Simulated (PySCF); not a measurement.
# CH₄BF₂OP: core binding energies at several levels of theory

Aim: compute the core binding energies of CH₄BF₂OP (`FC(F)OBP`) at several levels, and see how far they spread and what each costs.

Computed with PySCF 2.14.0, with density-fitted response routines of our own, on a single molecule in the gas phase. Atoms count from 0, in the outputs and in this text.

## Step 1: Starting geometry

10 atoms, charge 0, multiplicity 1; geometry from: GFN2-xTB. The atoms were then displaced at random by about 0.01 Å, so the start is not that level's minimum.

Bonds of the start (Å): F0–C1 1.33, C1–F2 1.36, C1–O3 1.36, O3–B4 1.32, B4–P5 1.90, C1–H6 1.11, B4–H7 1.17, P5–H8 1.39, P5–H9 1.38.

## Step 2: Optimising the geometry at PBE0-D3(BJ)/def2-SVP

What the job is given:

```
{"job": {"xc": "PBE0", "basis": "def2-SVP", "d3": "d3bj", "grid": 1, "shake": 0.01, "kind": "geom"}, "charge": 0, "multiplicity": 1}
F     -2.515610    -0.571630     0.608600
C     -1.341480     0.036130     0.785800
F     -1.318840     1.066140    -0.102360
O     -0.334230    -0.864820     0.596640
B      0.692190    -0.852200    -0.236690
P      1.164750     0.569060    -1.410300
H     -1.309470     0.464960     1.808830
H      1.305960    -1.848570    -0.227350
H      1.175720     1.621400    -0.495500
H      2.531440     0.358600    -1.348720
```

Launch:

```
OMP_NUM_THREADS=1 python probes_run.py task.json out
```

The driver reads the jobs from task.json and runs them one after another.

The log of the run:

```text
step   0  E = -680.81832456  max force = 0.038317
step   1  E = -680.82247724  max force = 0.008820
step   2  E = -680.82270160  max force = 0.003300
step   3  E = -680.82269395  max force = 0.001814
step   4  E = -680.82274882  max force = 0.000629
step   5  E = -680.82276822  max force = 0.000318
step   6  E = -680.82277746  max force = 0.000377
optimisation converged
```

Wall time 42 s (1 thread of Arm Neoverse N1, shared host); peak memory 0.44 GiB.

Step by step:

```csv
step,energy from step 0 (eV),largest force component (eV/Å)
0,0.0000,1.9703
1,-0.1130,0.4535
2,-0.1191,0.1697
3,-0.1189,0.0933
4,-0.1204,0.0323
5,-0.1209,0.0164
6,-0.1212,0.0194
```

Close pairs (by a distance rule), those that changed most:

```
 bond  before (Å)  after (Å)  change (Å)
O3–B4       1.322      1.364      +0.042
P5–H9       1.384      1.423      +0.039
B4–H7       1.170      1.208      +0.038
P5–H8       1.394      1.420      +0.026
C1–F2       1.360      1.344      -0.016
B4–P5       1.903      1.911      +0.008
C1–H6       1.110      1.103      -0.007
C1–O3       1.365      1.360      -0.005
```

The final coordinates are the input of the step that follows.

```
                         at the end point                value
  point group (found at 0.08 Å tolerance)                   C1
rotational constants (GHz, main isotopes)  6.120, 1.661, 1.413
                        dipole moment (D)                 2.04
```

## Step 3: X-ray photoelectron lines: SCAN, X2C

What the job is given:

```
{"job": {"kind": "xps"}, "charge": 0, "multiplicity": 1}
F     -2.534910    -0.518855     0.529642
C     -1.360275     0.033604     0.841384
F     -1.221719     1.139786     0.091027
O     -0.378877    -0.875966     0.598869
B      0.688171    -0.839308    -0.250440
P      1.189881     0.558153    -1.453666
H     -1.360070     0.320572     1.905941
H      1.306055    -1.876337    -0.298921
H      1.128319     1.702275    -0.614702
H      2.592641     0.335724    -1.366203
```

Method: delta-SCF UKS SCAN, pcX-2 on the ionised atom, pcseg-1 elsewhere, spin-free X2C.

The log of the run:

```text
ground state, core basis on atom 0 (F), 139 functions
  cycle   1  E = -682.41644646  |g| = 8.43e-01
  cycle   2  E = -682.21773770  |g| = 1.40e+00
  cycle   3  E = -682.53079828  |g| = 9.45e-02
  cycle   4  E = -682.53198718  |g| = 6.50e-02
  cycle   5  E = -682.53280280  |g| = 1.57e-02
  cycle   6  E = -682.53284718  |g| = 4.91e-03
  cycle   7  E = -682.53285116  |g| = 1.72e-03
  cycle   8  E = -682.53285146  |g| = 7.94e-04
  cycle   9  E = -682.53285213  |g| = 1.13e-04
  E(ground) = -682.55661311 Eh
hole in F 1s of atom 0
  cycle   1  E = -656.14181352  |g| = 2.58e+00
  cycle   2  E = -654.46083791  |g| = 2.57e+00
  cycle   3  E = -656.40153299  |g| = 1.06e+00
  cycle   4  E = -656.97191225  |g| = 4.01e-01
  cycle   5  E = -656.99334852  |g| = 2.95e-01
  cycle   6  E = -657.02310553  |g| = 7.25e-02
  cycle   7  E = -657.02510162  |g| = 1.50e-02
  cycle   8  E = -657.02523281  |g| = 7.08e-03
  cycle   9  E = -657.02526953  |g| = 1.25e-03
  cycle  10  E = -657.02527104  |g| = 3.92e-04
  E(ion) = -657.05630302 Eh   <S^2> = 0.7571   hole on atom = 1.000   binding energy = 693.899 eV
ground state, core basis on atom 1 (C), 139 functions
  cycle   1  E = -682.49726973  |g| = 1.04e-01
  cycle   2  E = -682.49504685  |g| = 1.47e-01
  cycle   3  E = -682.49834851  |g| = 1.89e-02
  cycle   4  E = -682.49838955  |g| = 9.56e-03
  cycle   5  E = -682.49841015  |g| = 1.30e-03
  cycle   6  E = -682.49840881  |g| = 5.04e-04
  cycle   7  E = -682.49841107  |g| = 9.02e-05
  E(ground) = -682.51865216 Eh
hole in C 1s of atom 1
  cycle   1  E = -671.01829790  |g| = 1.50e+00
  cycle   2  E = -661.82340682  |g| = 3.94e+00
  cycle   3  E = -671.16878252  |g| = 8.79e-01
  cycle   4  E = -671.43140363  |g| = 6.00e-01
  cycle   5  E = -671.53887557  |g| = 1.64e-01
  cycle   6  E = -671.54809877  |g| = 7.68e-02
  cycle   7  E = -671.55021363  |g| = 2.60e-02
  cycle   8  E = -671.55044161  |g| = 7.72e-03
  cycle   9  E = -671.55047984  |g| = 3.42e-03
  cycle  10  E = -671.55048825  |g| = 1.97e-03
  cycle  11  E = -671.55049036  |g| = 1.05e-03
  cycle  12  E = -671.55048979  |g| = 5.61e-04
  cycle  13  E = -671.55049028  |g| = 2.33e-04
  E(ion) = -671.57316877 Eh   <S^2> = 0.7743   hole on atom = 1.000   binding energy = 297.842 eV
ground state, core basis on atom 3 (O), 139 functions
  cycle   1  E = -682.51826412  |g| = 1.03e-01
  cycle   2  E = -682.51689839  |g| = 1.02e-01
  cycle   3  E = -682.51814781  |g| = 5.77e-02
  cycle   4  E = -682.51872217  |g| = 4.45e-03
  cycle   5  E = -682.51872820  |g| = 1.38e-03
  cycle   6  E = -682.51872817  |g| = 2.90e-04
  E(ground) = -682.53751109 Eh
hole in O 1s of atom 3
  cycle   1  E = -661.85301577  |g| = 2.23e+00
  cycle   2  E = -660.76128568  |g| = 2.47e+00
  cycle   3  E = -662.40954278  |g| = 7.13e-01
  cycle   4  E = -662.53039960  |g| = 5.01e-01
  cycle   5  E = -662.66985367  |g| = 8.28e-02
  cycle   6  E = -662.67238390  |g| = 5.53e-02
  cycle   7  E = -662.67435693  |g| = 1.06e-02
  cycle   8  E = -662.67440012  |g| = 3.06e-03
  cycle   9  E = -662.67440465  |g| = 9.92e-04
  cycle  10  E = -662.67440617  |g| = 7.25e-04
  cycle  11  E = -662.67440523  |g| = 3.82e-04
  E(ion) = -662.69551324 Eh   <S^2> = 0.7619   hole on atom = 1.000   binding energy = 539.928 eV
ground state, core basis on atom 4 (B), 139 functions
  cycle   1  E = -682.48098475  |g| = 1.08e-01
  cycle   2  E = -682.47648953  |g| = 1.84e-01
  cycle   3  E = -682.48275764  |g| = 1.73e-02
  cycle   4  E = -682.48277833  |g| = 1.31e-02
  cycle   5  E = -682.48282270  |g| = 9.37e-04
  cycle   6  E = -682.48282083  |g| = 2.77e-04
  E(ground) = -682.50603435 Eh
hole in B 1s of atom 4
  cycle   1  E = -674.82029895  |g| = 1.17e+00
  cycle   2  E = -673.22903237  |g| = 1.87e+00
  cycle   3  E = -675.03053146  |g| = 5.45e-01
  cycle   4  E = -675.11220726  |g| = 4.79e-01
  cycle   5  E = -675.23253437  |g| = 1.17e-01
  cycle   6  E = -675.23667564  |g| = 4.85e-02
  cycle   7  E = -675.23807329  |g| = 1.49e-02
  cycle   8  E = -675.23825870  |g| = 6.11e-03
  cycle   9  E = -675.23829420  |g| = 3.68e-03
  cycle  10  E = -675.23831164  |g| = 2.58e-03
  cycle  11  E = -675.23832346  |g| = 1.37e-03
  cycle  12  E = -675.23832344  |g| = 6.81e-04
  cycle  13  E = -675.23832451  |g| = 3.28e-04
  E(ion) = -675.26215000 Eh   <S^2> = 0.8285   hole on atom = 1.000   binding energy = 197.116 eV
ground state, core basis on atom 5 (P), 150 functions
  cycle   1  E = -682.60115087  |g| = 3.39e-01
  cycle   2  E = -682.60112068  |g| = 2.89e-02
  cycle   3  E = -682.60087879  |g| = 4.14e-02
  cycle   4  E = -682.60139240  |g| = 7.54e-03
  cycle   5  E = -682.60140019  |g| = 3.91e-03
  cycle   6  E = -682.60140206  |g| = 5.13e-04
  cycle   7  E = -682.60140418  |g| = 8.68e-05
  E(ground) = -682.59267328 Eh
hole in P 1s of atom 5
  cycle   1  E = -602.44459531  |g| = 4.72e+00
  cycle   2  E = -602.72377565  |g| = 2.12e+00
  cycle   3  E = -603.15701332  |g| = 9.02e-01
  cycle   4  E = -603.49427529  |g| = 4.65e-01
  cycle   5  E = -603.56963228  |g| = 2.09e-01
  cycle   6  E = -603.58651551  |g| = 4.35e-02
  cycle   7  E = -603.58725712  |g| = 1.82e-02
  cycle   8  E = -603.58741308  |g| = 4.46e-03
  cycle   9  E = -603.58742280  |g| = 1.82e-03
  cycle  10  E = -603.58742315  |g| = 6.02e-04
  cycle  11  E = -603.58742413  |g| = 1.75e-04
  E(ion) = -603.57916110 Eh   <S^2> = 0.7519   hole on atom = 1.000   binding energy = 2150.067 eV
hole in P 2p of atom 5
  cycle   1  E = -677.18039869  |g| = 1.38e+00
  cycle   2  E = -677.11508394  |g| = 1.16e+00
  cycle   3  E = -677.50372024  |g| = 3.63e-01
  cycle   4  E = -677.55115195  |g| = 1.96e-01
  cycle   5  E = -677.56375558  |g| = 5.81e-02
  cycle   6  E = -677.56519896  |g| = 1.81e-02
  cycle   7  E = -677.56530404  |g| = 7.32e-03
  cycle   8  E = -677.56532385  |g| = 2.55e-03
  cycle   9  E = -677.56532702  |g| = 6.76e-04
  cycle  10  E = -677.56532779  |g| = 4.66e-04
  E(ion) = -677.56618657 Eh   <S^2> = 0.7534   hole on atom = 1.002   binding energy = 136.778 eV
  2p3/2 = 136.545 eV   2p1/2 = 137.437 eV
```

Wall time 47 s (1 thread of Arm Neoverse N1, shared host); peak memory 0.48 GiB.

The holes in one table. −ε is the ground-state orbital energy:

| hole | stands for | environment | ΔSCF (eV; 2p as the shell's mean) | −ε (eV) | ⟨S²⟩ |
| --- | --- | --- | --- | --- | --- |
| F1s on F0 | F0, F2 | fluorine of a CF2 group | 693.90 | 667.7 | 0.757 |
| C1s on C1 | C1 | sp3 CH bonded to 2 F and O | 297.84 | 280.0 | 0.774 |
| O1s on O3 | O3 | oxygen bonded to C, B | 539.93 | 518.3 | 0.762 |
| B1s on B4 | B4 | boron bonded to O, P, H | 197.12 | 181.6 | 0.828 |
| P1s on P5 | P5 | phosphorus bonded to B, 2 H | 2150.07 | 2092.7 | 0.752 |
| P2p on P5 | P5 | phosphorus bonded to B, 2 H | 136.84 | 125.7 | 0.753 |

Each hole run stands for the others of its class of like atoms.

With the spin-orbit splitting: P5 2p3/2 136.55, 2p1/2 137.44 eV. The table gives each 2p level as the mean over the whole 2p shell (two parts 2p3/2, one part 2p1/2), which differs a little from the single hole in the log.

## Step 4: Core-electron binding energies: B3LYP, X2C

Settings changed since step 3:

```diff
@@ -1,2 +1,2 @@
-{"job": {"kind": "xps"}, "charge": 0, "multiplicity": 1}
+{"job": {"kind": "xps", "xc": "B3LYP"}, "charge": 0, "multiplicity": 1}
 F     -2.534910    -0.518855     0.529642
```

With the program's defaults for keys left out, this is: delta-SCF UKS B3LYP, pcX-2 on the ionised atom, pcseg-1 elsewhere, spin-free X2C.

The log of the run:

```text
ground state, core basis on atom 0 (F), 139 functions
  cycle   1  E = -682.52512233  |g| = 8.66e-01
  cycle   2  E = -682.36732874  |g| = 1.33e+00
  cycle   3  E = -682.65115658  |g| = 7.03e-02
  cycle   4  E = -682.65169881  |g| = 5.21e-02
  cycle   5  E = -682.65219831  |g| = 1.07e-02
  cycle   6  E = -682.65221735  |g| = 2.49e-03
  cycle   7  E = -682.65221911  |g| = 6.87e-04
  cycle   8  E = -682.65221904  |g| = 2.14e-04
  E(ground) = -682.65232402 Eh
hole in F 1s of atom 0
  cycle   1  E = -656.27294771  |g| = 2.60e+00
  cycle   2  E = -654.73867513  |g| = 2.57e+00
  cycle   3  E = -656.68538606  |g| = 9.41e-01
  cycle   4  E = -657.13129138  |g| = 3.16e-01
  cycle   5  E = -657.14707079  |g| = 2.13e-01
  cycle   6  E = -657.16179020  |g| = 5.49e-02
  cycle   7  E = -657.16282290  |g| = 1.03e-02
  cycle   8  E = -657.16286421  |g| = 4.38e-03
  cycle   9  E = -657.16287376  |g| = 5.39e-04
  cycle  10  E = -657.16287399  |g| = 2.58e-04
  E(ion) = -657.16311995 Eh   <S^2> = 0.7549   hole on atom = 1.000   binding energy = 693.597 eV
ground state, core basis on atom 1 (C), 139 functions
  cycle   1  E = -682.61027104  |g| = 8.40e-02
  cycle   2  E = -682.60918019  |g| = 1.11e-01
  cycle   3  E = -682.61112360  |g| = 9.87e-03
  cycle   4  E = -682.61113347  |g| = 6.10e-03
  cycle   5  E = -682.61113909  |g| = 7.51e-04
  cycle   6  E = -682.61114009  |g| = 1.78e-04
  E(ground) = -682.61090151 Eh
hole in C 1s of atom 1
  cycle   1  E = -671.13349957  |g| = 1.50e+00
  cycle   2  E = -665.50132876  |g| = 3.48e+00
  cycle   3  E = -671.45776160  |g| = 6.20e-01
  cycle   4  E = -671.60489120  |g| = 4.14e-01
  cycle   5  E = -671.65736360  |g| = 1.13e-01
  cycle   6  E = -671.66165907  |g| = 2.78e-02
  cycle   7  E = -671.66194846  |g| = 1.41e-02
  cycle   8  E = -671.66201957  |g| = 4.22e-03
  cycle   9  E = -671.66202971  |g| = 1.15e-03
  cycle  10  E = -671.66203144  |g| = 7.13e-04
  cycle  11  E = -671.66203155  |g| = 4.43e-04
  E(ion) = -671.66187523 Eh   <S^2> = 0.7622   hole on atom = 1.000   binding energy = 297.938 eV
ground state, core basis on atom 3 (O), 139 functions
  cycle   1  E = -682.63036311  |g| = 7.00e-02
  cycle   2  E = -682.63004406  |g| = 5.44e-02
  cycle   3  E = -682.63033737  |g| = 3.50e-02
  cycle   4  E = -682.63053975  |g| = 2.99e-03
  cycle   5  E = -682.63054261  |g| = 6.03e-04
  cycle   6  E = -682.63054350  |g| = 1.06e-04
  E(ground) = -682.63046094 Eh
hole in O 1s of atom 3
  cycle   1  E = -661.97992502  |g| = 2.24e+00
  cycle   2  E = -661.29346605  |g| = 2.32e+00
  cycle   3  E = -662.66984086  |g| = 5.17e-01
  cycle   4  E = -662.72858352  |g| = 3.59e-01
  cycle   5  E = -662.79621539  |g| = 4.44e-02
  cycle   6  E = -662.79703028  |g| = 1.26e-02
  cycle   7  E = -662.79710902  |g| = 4.90e-03
  cycle   8  E = -662.79712080  |g| = 1.39e-03
  cycle   9  E = -662.79712215  |g| = 3.24e-04
  E(ion) = -662.79703822 Eh   <S^2> = 0.7567   hole on atom = 1.000   binding energy = 539.695 eV
ground state, core basis on atom 4 (B), 139 functions
  cycle   1  E = -682.59780214  |g| = 6.72e-02
  cycle   2  E = -682.59664494  |g| = 9.99e-02
  cycle   3  E = -682.59841795  |g| = 9.97e-03
  cycle   4  E = -682.59843014  |g| = 5.63e-03
  cycle   5  E = -682.59843920  |g| = 4.53e-04
  E(ground) = -682.59837114 Eh
hole in B 1s of atom 4
  cycle   1  E = -674.92046740  |g| = 1.17e+00
  cycle   2  E = -673.57136902  |g| = 1.78e+00
  cycle   3  E = -675.18073092  |g| = 4.83e-01
  cycle   4  E = -675.28815401  |g| = 3.31e-01
  cycle   5  E = -675.33742801  |g| = 1.17e-01
  cycle   6  E = -675.34242190  |g| = 2.19e-02
  cycle   7  E = -675.34277400  |g| = 5.26e-03
  cycle   8  E = -675.34280475  |g| = 2.50e-03
  cycle   9  E = -675.34281794  |g| = 1.65e-03
  cycle  10  E = -675.34283017  |g| = 9.84e-04
  cycle  11  E = -675.34283323  |g| = 5.82e-04
  cycle  12  E = -675.34283545  |g| = 2.56e-04
  E(ion) = -675.34274833 Eh   <S^2> = 0.7818   hole on atom = 1.000   binding energy = 197.436 eV
ground state, core basis on atom 5 (P), 150 functions
  cycle   1  E = -682.69635834  |g| = 1.93e-01
  cycle   2  E = -682.69645982  |g| = 3.52e-02
  cycle   3  E = -682.69646402  |g| = 2.49e-02
  cycle   4  E = -682.69654967  |g| = 1.08e-02
  cycle   5  E = -682.69656953  |g| = 1.20e-03
  cycle   6  E = -682.69656912  |g| = 2.11e-04
  E(ground) = -682.69630156 Eh
hole in P 1s of atom 5
  cycle   1  E = -602.61133748  |g| = 4.76e+00
  cycle   2  E = -603.01836920  |g| = 2.05e+00
  cycle   3  E = -603.52783178  |g| = 6.78e-01
  cycle   4  E = -603.69431406  |g| = 3.52e-01
  cycle   5  E = -603.73958902  |g| = 1.33e-01
  cycle   6  E = -603.74664177  |g| = 1.45e-02
  cycle   7  E = -603.74673165  |g| = 7.01e-03
  cycle   8  E = -603.74675324  |g| = 1.41e-03
  cycle   9  E = -603.74675443  |g| = 3.40e-04
  E(ion) = -603.74644190 Eh   <S^2> = 0.7517   hole on atom = 1.000   binding energy = 2148.335 eV
hole in P 2p of atom 5
  cycle   1  E = -677.30200239  |g| = 1.37e+00
  cycle   2  E = -677.33203404  |g| = 1.06e+00
  cycle   3  E = -677.65313835  |g| = 2.27e-01
  cycle   4  E = -677.66891819  |g| = 1.47e-01
  cycle   5  E = -677.67638408  |g| = 3.24e-02
  cycle   6  E = -677.67687917  |g| = 5.89e-03
  cycle   7  E = -677.67689197  |g| = 1.64e-03
  cycle   8  E = -677.67689328  |g| = 5.72e-04
  cycle   9  E = -677.67689256  |g| = 1.50e-04
  E(ion) = -677.67656090 Eh   <S^2> = 0.7523   hole on atom = 1.002   binding energy = 136.594 eV
  2p3/2 = 136.360 eV   2p1/2 = 137.245 eV
```

Run time: 57 s. Hardware: 1 thread of Arm Neoverse N1, shared host; peak memory 0.6 GiB.

The holes in one table. −ε is the ground-state orbital energy:

```
     hole  stands for                  environment  ΔSCF (eV; 2p as the shell's mean)  −ε (eV)   ⟨S²⟩
F1s on F0      F0, F2      fluorine of a CF2 group                             693.60    673.1  0.755
C1s on C1          C1   sp3 CH bonded to 2 F and O                             297.94    283.4  0.762
O1s on O3          O3        oxygen bonded to C, B                             539.69    522.5  0.757
B1s on B4          B4      boron bonded to O, P, H                             197.44    185.2  0.782
P1s on P5          P5  phosphorus bonded to B, 2 H                            2148.34   2102.1  0.752
P2p on P5          P5  phosphorus bonded to B, 2 H                             136.66    127.9  0.752
```

Each hole run stands for the others of its class of like atoms.

With the spin-orbit splitting: P5 2p3/2 136.36, 2p1/2 137.25 eV. The table gives each 2p level as the mean over the whole 2p shell (two parts 2p3/2, one part 2p1/2), which differs a little from the single hole in the log.

[end of part 1 of 4]
